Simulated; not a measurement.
**Cu: which structure wins at one pressure**

Aim: bring Cu in several structures (fcc, bcc, hcp, diamond, sc, beta tin) to one pressure and rank them by enthalpy. The pressure is set by scaling the first phase. Methods of the runs shown: PAW.

Program: an electronic-structure code. Level of theory: DFT, PBE, PAW with the program's default frozen-core files, scalar-relativistic. These are calculated values, not measurements.

## (1) The starting structure

The structure is cubic, space group Fm-3m (No. 225). The conventional cell has a = 3.629 Å, b = 3.629 Å, c = 3.629 Å, α = 90.00°, β = 90.00°, γ = 90.00°. Around Cu (site symmetry m-3m) lie 12 Cu at 2.57 Å.

As a file:

```cif
data_structure
_symmetry_space_group_name_H-M 'Fm-3m'
_symmetry_Int_Tables_number 225
_cell_length_a 3.6292
_cell_length_b 3.6292
_cell_length_c 3.6292
_cell_angle_alpha 90.000
_cell_angle_beta 90.000
_cell_angle_gamma 90.000
_cell_volume 47.80
loop_
_atom_site_label
_atom_site_type_symbol
_atom_site_symmetry_multiplicity
_atom_site_Wyckoff_symbol
_atom_site_fract_x
_atom_site_fract_y
_atom_site_fract_z
_atom_site_occupancy
Cu1 Cu 4 a 0.00000 0.00000 0.00000 1
```

The file gives the conventional cell by its symmetry; the runs use the cell typed in the input.

## (2) Cell relaxed at zero pressure, PAW

input.yaml

```yaml
crystal:
  lattice:
    - [0.0, 1.8145933008, 1.8145933008]
    - [1.8145933008, 0.0, 1.8145933008]
    - [1.8145933008, 1.8145933008, 0.0]
  atoms:
    - { symbol: Cu, position: [0.0, 0.0, 0.0] }
kpoints:
  mp_grid: { grid: [19, 19, 19] }
scf:
  occupations: { method: fermi_dirac, width: 0.05 }
hamiltonian:
  xc: pbe
  pseudopotentials: { kind: paw }
output:
  forces: true
  stress: true
relax:
  f_tol: 0.005
  max_steps: 40
  cell: {}
```

Launch:

```console
$ dft run input.yaml --threads 1 --pin off --max-ram 3584MiB --backend cpu --events-out ev --progress --plain --runs-dir out
```

Standard output, cut to the lines that bear on the results:

```text
[...]
Pseudopotentials: kind: paw
Pseudopotential: Cu, paw, valence charge 19, recommended cutoff 420 eV (normal)
Functional definition: PBE
[...]
Crystal: 1 atoms, lattice volume = 11.950 Å³
Basis set: ecut = 420 eV, 259 PW (Γ), exchange–correlation on 36×36×36 points (8 copies of the dense FFT grid, shifted against one another)
Bands: 14, of which v1, the nominal top of the filled ones, is band 10 counted from 1 (9 counted from 0)
Symmetry: 48 space group operations
Space group: Fm-3m (ITA 225), of the structure as read, at distance tolerance 2.3e-5 Å
k-points: 220 of 6859
[...]
Entropy (-TS):   -0.003201 eV (-3.201 meV/atom)
Fermi energy:    16.572062 eV
[...]
--- Forces (eV/Å), atoms counted from 1 ---
  atom   1  Cu    -0.00000000     0.00000000     0.00000000
[...]
--- Stress (GPa, compression-positive) ---
       -0.031088       0.000000       0.000000
       -0.000000      -0.031088       0.000000
        0.000000       0.000000      -0.031088
  P = ⅓ Tr σ = -0.0311 GPa (-0.311 kbar)
--- Relaxed structure (1 steps of the walk, 1 accepted, 1 SCFs on fresh bases) ---
  F+E_penalty+E_count = -6625.17406325 eV   max|allowed force component| = 0.000e0 eV/Å   (the final SCF, on the basis selected at the relaxed cell)
  cell:  # Å, volume = 11.9500 Å³
    - [0.0, 1.8145933008, 1.8145933008]
    - [1.8145933008, 0.0, 1.8145933008]
    - [1.8145933008, 1.8145933008, 0.0]
  atoms:
    - { symbol: Cu, position: [0.0, 0.0, 0.0] }
```

It took 2.2 s on 1 thread of Intel Xeon 6975P-C (Granite Rapids), shared host; peak memory 0.37 GiB.

The steps of the relaxation:

| step | energy from step 1 (eV/cell) | largest force component (eV/Å) | pressure (GPa) | volume (Å³) |
| --- | --- | --- | --- | --- |
| 1 | 0.0000 | 0.0000 | -0.03 | 11.95 |
| 2 | 0.0000 | 0.0000 | -0.03 | 11.95 |

Step 1 is the start. Step 2 repeats the geometry before on a plane-wave basis chosen anew for that cell, so the energy can jump there without any move; the table keeps such jumps.

| input's cell | before | after | change |
| --- | --- | --- | --- |
| a (Å) | 2.566 | 2.566 | -0.0 % |
| b (Å) | 2.566 | 2.566 | -0.0 % |
| c (Å) | 2.566 | 2.566 | -0.0 % |
| volume (Å³/atom) | 11.95 | 11.95 | -0.0 % |

## (3) Volume scaled by 0.79, to set the pressure, PAW

input.yaml

```yaml
crystal:
  lattice:
    - [0.0, 1.6774709206, 1.6774709206]
    - [1.6774709206, 0.0, 1.6774709206]
    - [1.6774709206, 1.6774709206, 0.0]
  atoms:
    - { symbol: Cu, position: [0.0, 0.0, 0.0] }
kpoints:
  mp_grid: { grid: [20, 20, 20] }
scf:
  occupations: { method: fermi_dirac, width: 0.05 }
hamiltonian:
  xc: pbe
  pseudopotentials: { kind: paw }
output:
  forces: true
  stress: true
  eigenvalues: true
```

Launch:

```console
$ dft run input.yaml --threads 1 --pin off --max-ram 3584MiB --backend cpu --events-out ev --progress --plain --runs-dir out
```

Standard output, cut to the lines that bear on the results:

```text
[...]
Pseudopotentials: kind: paw
Pseudopotential: Cu, paw, valence charge 19, recommended cutoff 420 eV (normal)
Functional definition: PBE
[...]
Crystal: 1 atoms, lattice volume = 9.440 Å³
Basis set: ecut = 420 eV, 169 PW (Γ), exchange–correlation on 32×32×32 points (8 copies of the dense FFT grid, shifted against one another)
Bands: 14, of which v1, the nominal top of the filled ones, is band 10 counted from 1 (9 counted from 0)
[...]
  atom   1  Cu    -0.00000000    -0.00000000    -0.00000000
[...]
--- Stress (GPa, compression-positive) ---
       60.052227       0.000000       0.000000
        0.000000      60.052227      -0.000000
        0.000000      -0.000000      60.052227
  P = ⅓ Tr σ = 60.0522 GPa (600.522 kbar)
--- Band table (eV; the first three rows and the last of 256) ---
  k-point 0: bands = ["-91.0128", "-48.2448", "-48.2448", "-48.2448", "10.9192", "18.3885", "18.3885", "18.3885", "19.5683", "19.5683", "46.5687", "50.8580", "50.8580", "50.8580"]
[...]
```

It took 1.1 s on 1 thread of Intel Xeon 6975P-C (Granite Rapids), shared host; peak memory 0.35 GiB.

Read from it: pressure 60.05 GPa; no gap.

## (4) Fcc relaxed under pressure, PAW

Changes to input.yaml since step 3:

```diff
@@ -18 +18,5 @@
   eigenvalues: true
+relax:
+  f_tol: 0.005
+  max_steps: 40
+  cell: { p_target: 60.0, stress_tol: 0.03 }
```

Launch:

```console
$ dft run input.yaml --threads 1 --pin off --max-ram 3584MiB --backend cpu --events-out ev --progress --plain --runs-dir out
```

Standard output:

```text
Engine: dft
Pseudopotentials: kind: paw
Pseudopotential: Cu, paw, valence charge 19, recommended cutoff 420 eV (normal)
Functional definition: PBE
  parameter kappa = 0.804
  parameter beta = 0.06672455060314922
  exchange = pbe_x(kappa = kappa, mu = beta*pi^2/3)
  correlation = pbe_c(beta = beta)
Crystal: 1 atoms, lattice volume = 9.440 Å³
Basis set: ecut = 420 eV, 169 PW (Γ), exchange–correlation on 32×32×32 points (8 copies of the dense FFT grid, shifted against one another)
Bands: 14, of which v1, the nominal top of the filled ones, is band 10 counted from 1 (9 counted from 0)
Symmetry: 48 space group operations
Space group: Fm-3m (ITA 225), of the structure as read, at distance tolerance 2.1e-5 Å
k-points: 256 of 8000
Non-local potential: Cu, projectors of the file, l = 0: 3, l = 1: 2, l = 2: 3, l = 3: 1
PAW form: soft (Blöchl's): semilocal exchange-correlation on the pseudo side does not see the compensation charge
PAW one-centre angular grid: Cu, 590 points (default); XC on 64 Gauss nodes
Initial density: superposition of atomic densities (neutral atoms: chi_scale 0, normalization atom), corrected by the library's trained network
Initial wavefunctions: pseudopotential atomic-orbital guess
Functional: x = pbe(κ = 0.804, μ = 0.2195149727645171), c = pbe(β = 0.06672455060314922)
SCF iter   1: F=—  HF=-6624.803206 eV  |F-HF|=—  |Δ(HF+E_count)|=         —  Δρ=3.52e-3  dr2=6.57e-4  ethr=1.77e-3  ⟨swp⟩=5.2  Hψ=18408  notcnv=0
preconditioner: auto → none  [metal: Δε(μ)=0.050 eV  Ē_g=19.953 eV  σ=0.050 eV  W_gap=0.24  n_scr=0 (ndim 8)  ℏωp=40.1 eV  f_vac=0.000  D(μ)=0.24/eV (n_scr^D=0)]
SCF iter   2: F=—  HF=-6624.803435 eV  |F-HF|=—  |Δ(HF+E_count)|=   2.29e-4  Δρ=4.02e-3  dr2=7.34e-4  ethr=3.46e-6  ⟨swp⟩=2.2  Hψ=8050  notcnv=0  defer=1
SCF iter   3: F=—  HF=-6624.803232 eV  |F-HF|=—  |Δ(HF+E_count)|=   2.03e-4  Δρ=4.55e-4  dr2=6.02e-6  ethr=3.46e-6  ⟨swp⟩=2.0  Hψ=4844  notcnv=0  defer=1
SCF iter   4: F=—  HF=-6624.803240 eV  |F-HF|=—  |Δ(HF+E_count)|=   7.76e-6  Δρ=1.36e-4  dr2=6.49e-7  ethr=3.17e-8  ⟨swp⟩=2.0  Hψ=5140  notcnv=0  defer=1
iter 5 did not close the SCF: its close was put off for the readings that it lacked (scf_convergence_deferred on its scf_iter line)
SCF iter   5: F=-6624.803240 eV  HF=-6624.803240 eV  |F-HF|=4.71e-9  |Δ(HF+E_count)|=   1.39e-7  Δρ=2.52e-5  dr2=3.11e-8  ethr=3.41e-9  ⟨swp⟩=2.4  Hψ=5653  notcnv=0  defer=1
SCF iter   6: F=-6624.803240 eV  HF=-6624.803240 eV  |F-HF|=1.68e-10  |Δ(HF+E_count)|=   2.75e-9  Δρ=4.80e-6  dr2=1.13e-9  ethr=1.64e-10  ⟨swp⟩=3.7  Hψ=13399  notcnv=0
SCF 1 converged in 6 iterations: F = -6624.803240 eV  dr2 = 1.13e-9
relax step   1: F+E_penalty+E_count = -6624.80324009 eV  Δ(F+E_penalty+E_count) = +0.000e0 eV  max|allowed force component| = 0.000e0 eV/Å  Δτ_max = 0.0000 Å  P = +60.052 GPa  Ω = 9.440 Å³  (6 SCF iters, dr2 threshold 1.00e-7 eV, accepted)
Crystal: 1 atoms, lattice volume = 9.441 Å³
Initial density: handed on by an earlier stage of this run
Initial wavefunctions: those handed on with the density
iter 1 solved again at ethr=2.87e-10 eV; its pass at ethr=3.10e-3 eV (dr2=5.45e-8 eV) is discarded
SCF iter   1: F=—  HF=-6624.803513 eV  |F-HF|=—  |Δ(HF+E_count)|=         —  Δρ=3.09e-5  dr2=5.60e-8  ethr=2.87e-10  ⟨swp⟩=2.5  Hψ=22303  notcnv=0
preconditioner: auto → none  [metal: Δε(μ)=0.049 eV  Ē_g=19.936 eV  σ=0.050 eV  W_gap=0.23  n_scr=0 (ndim 8)  ℏωp=40.1 eV  f_vac=0.000  D(μ)=0.24/eV (n_scr^D=0)]
SCF iter   2: F=—  HF=-6624.803514 eV  |F-HF|=—  |Δ(HF+E_count)|=   1.47e-7  Δρ=2.50e-5  dr2=2.70e-8  ethr=2.87e-10  ⟨swp⟩=2.0  Hψ=4952  notcnv=0
SCF iter   3: F=-6624.803513 eV  HF=-6624.803513 eV  |F-HF|=1.42e-9  |Δ(HF+E_count)|=   1.06e-8  Δρ=5.46e-6  dr2=2.01e-9  ethr=3.59e-11  ⟨swp⟩=3.4  Hψ=14451  notcnv=0
SCF 2 converged in 3 iterations: F = -6624.803513 eV  dr2 = 2.01e-9
relax step   2: F+E_penalty+E_count = -6624.80351350 eV  Δ(F+E_penalty+E_count) = -2.734e-4 eV  max|allowed force component| = 0.000e0 eV/Å  Δτ_max = 0.0000 Å  P = +60.021 GPa  Ω = 9.441 Å³  energy of the carried Pulay correction = -9.444e-7 eV  (3 SCF iters, dr2 threshold 6.82e-9 eV, accepted)
Initial wavefunctions: pseudopotential atomic-orbital guess (no wavefunctions were taken with the density)
iter 1 solved again at ethr=3.07e-8 eV; its pass at ethr=3.10e-3 eV (dr2=5.84e-6 eV) is discarded
SCF iter   1: F=—  HF=-6624.803514 eV  |F-HF|=—  |Δ(HF+E_count)|=         —  Δρ=5.60e-6  dr2=2.10e-9  ethr=3.07e-8  ⟨swp⟩=3.2  Hψ=29373  notcnv=0
SCF iter   2: F=—  HF=-6624.803513 eV  |F-HF|=—  |Δ(HF+E_count)|=   3.76e-7  Δρ=4.27e-6  dr2=6.62e-10  ethr=1.10e-11  ⟨swp⟩=2.5  Hψ=6340  notcnv=0
SCF iter   3: F=—  HF=-6624.803513 eV  |F-HF|=—  |Δ(HF+E_count)|=  2.66e-10  Δρ=1.48e-6  dr2=1.53e-10  ethr=3.49e-12  ⟨swp⟩=2.4  Hψ=5468  notcnv=0
SCF iter   4: F=—  HF=-6624.803513 eV  |F-HF|=—  |Δ(HF+E_count)|=  2.27e-11  Δρ=3.15e-7  dr2=2.83e-12  ethr=1.00e-12  ⟨swp⟩=4.5  Hψ=16344  notcnv=0
SCF iter   5: F=-6624.803513 eV  HF=-6624.803513 eV  |F-HF|=1.82e-12  |Δ(HF+E_count)|=  1.27e-11  Δρ=1.51e-7  dr2=5.12e-13  ethr=1.00e-12  ⟨swp⟩=5.0  Hψ=13570  notcnv=0
SCF 3 converged in 5 iterations: F = -6624.803513 eV  dr2 = 5.12e-13
relax step   3: F+E_penalty+E_count = -6624.80351350 eV  Δ(F+E_penalty+E_count) = -7.994e-10 eV  max|allowed force component| = 0.000e0 eV/Å  Δτ_max = 0.0000 Å  P = +60.021 GPa  Ω = 9.441 Å³  stress off target by 2.13e-2 GPa  SCF on the basis re-selected at this cell (its energy is not comparable with the rows above)  (5 SCF iters)
basis re-selected at this cell: Δ(F+E_penalty+E_count) = -7.994e-10 eV, ΔP = +0.000 GPa vs the last step (what re-selecting the basis moved, of the pressure what is left beyond the Pulay correction that the steps carried, after the strain that the cell walked since its last selection, with what the two solves' SCF thresholds leave and, on support functions, any second-order correction that the steps lacked; it is no measure of the basis error at this ecutwfc). This SCF's stress stands 2.13e-2 GPa from its target on what of the cell is left free (relax.cell.stress_tol is 3.00e-2 GPa) and its largest allowed force component is 0.00e0 eV/Å (relax.f_tol is 5.00e-3 eV/Å): within both
SCF converged after 5 iterations
Free energy (F): -6624.803513 eV
Harris-Foulkes:  -6624.803513 eV  (|F-HF|=1.82e-12)
Internal energy: -6624.801473 eV  (E = F + TS)
E sigma→0 (E₀):  -6624.802493 eV
Entropy (-TS):   -0.002041 eV (-2.041 meV/atom)
Fermi energy:    22.244999 eV
--- Per-component energies (eV) ---
  E_band       = -269.678516
  E_kinetic    = 303.634425
  E_local      = -3629.326734  (includes V_loc(G=0)·N_el)
  E_nonlocal   = 388.259771
  E_hartree    = 1616.793778
  E_xc         = -91.787142
  E_vxc        = -118.613555  (∫ρ·V_xc dr)
  E_paw        = -1660.489480  (= ΣΔE_a)
  E_vpaw       = -447.220262  (= ΣTr[D̂ρ^β])
  E_aug_tail   = 0.000242  (compensation charges beyond the density's cutoff)
  E_ewald      = -3551.886332
  E_smearing   = -0.002041  (= −TS)
  E_closure    = -0.000000  (closes the sum)
  Σ components = -6624.803513   (vs F -6624.803513, Δ=0.00e0)
--- Forces (eV/Å), atoms counted from 1 ---
  atom   1  Cu     0.00000000    -0.00000000    -0.00000000
  max |Σ_I F_I| component: 9.53e-31 eV/Å
--- Stress (GPa, compression-positive) ---
       60.021257      -0.000000      -0.000000
       -0.000000      60.021257      -0.000000
       -0.000000      -0.000000      60.021257
  P = ⅓ Tr σ = 60.0213 GPa (600.213 kbar)
--- Band table (eV; the first three rows and the last of 256) ---
  k-point 0: bands = ["-91.0147", "-48.2467", "-48.2467", "-48.2467", "10.9178", "18.3868", "18.3868", "18.3868", "19.5664", "19.5664", "46.5660", "50.8547", "50.8547", "50.8547"]
  k-point 1: bands = ["-91.0137", "-48.2530", "-48.2476", "-48.2476", "11.0254", "18.3577", "18.4114", "18.4114", "19.5558", "19.5558", "46.2440", "49.3527", "50.5616", "50.5616"]
  k-point 2: bands = ["-91.0109", "-48.2711", "-48.2502", "-48.2502", "11.3446", "18.2769", "18.4773", "18.4773", "19.5316", "19.5316", "44.6914", "48.0127", "49.9766", "49.9766"]
  k-point 255: bands = ["-90.9624", "-48.4137", "-48.4137", "-48.3430", "16.7419", "17.6355", "17.6355", "19.4887", "20.5836", "29.3340", "29.3340", "31.6946", "33.1902", "53.8420"]
--- Relaxed structure (2 steps of the walk, 2 accepted, 1 SCFs on fresh bases) ---
  F+E_penalty+E_count = -6624.80351350 eV   max|allowed force component| = 0.000e0 eV/Å   (the final SCF, on the basis selected at the relaxed cell)
  cell:  # Å, volume = 9.4412 Å³
    - [-7.961518801399359e-37, 1.6775142839793789, 1.6775142839793789]
    - [1.6775142839793789, -7.165366921259423e-36, 1.6775142839793789]
    - [1.6775142839793789, 1.6775142839793789, -1.5923037602798714e-36]
  atoms:
    - { symbol: Cu, position: [0.0, 0.0, 0.0] }
```

Run time: 3.8 s. Hardware: 1 thread of Intel Xeon 6975P-C (Granite Rapids), shared host; peak memory 0.36 GiB.

The steps of the relaxation:

| step | energy from step 1 (eV/cell) | largest force component (eV/Å) | pressure (GPa) | volume (Å³) |
| --- | --- | --- | --- | --- |
| 1 | 0.0000 | 0.0000 | 60.05 | 9.44 |
| 2 | -0.0003 | 0.0000 | 60.02 | 9.44 |
| 3 | -0.0003 | 0.0000 | 60.02 | 9.44 |

Step 1 is the start. Step 3 repeats the geometry before on a plane-wave basis chosen anew for that cell, so the energy can jump there without any move; the table keeps such jumps.

| input's cell | before | after | change |
| --- | --- | --- | --- |
| a (Å) | 2.372 | 2.372 | +0.0 % |
| b (Å) | 2.372 | 2.372 | +0.0 % |
| c (Å) | 2.372 | 2.372 | +0.0 % |
| volume (Å³/atom) | 9.44 | 9.44 | +0.0 % |

Read from it: pressure 60.02 GPa; no gap.

[end of part 1 of 3]
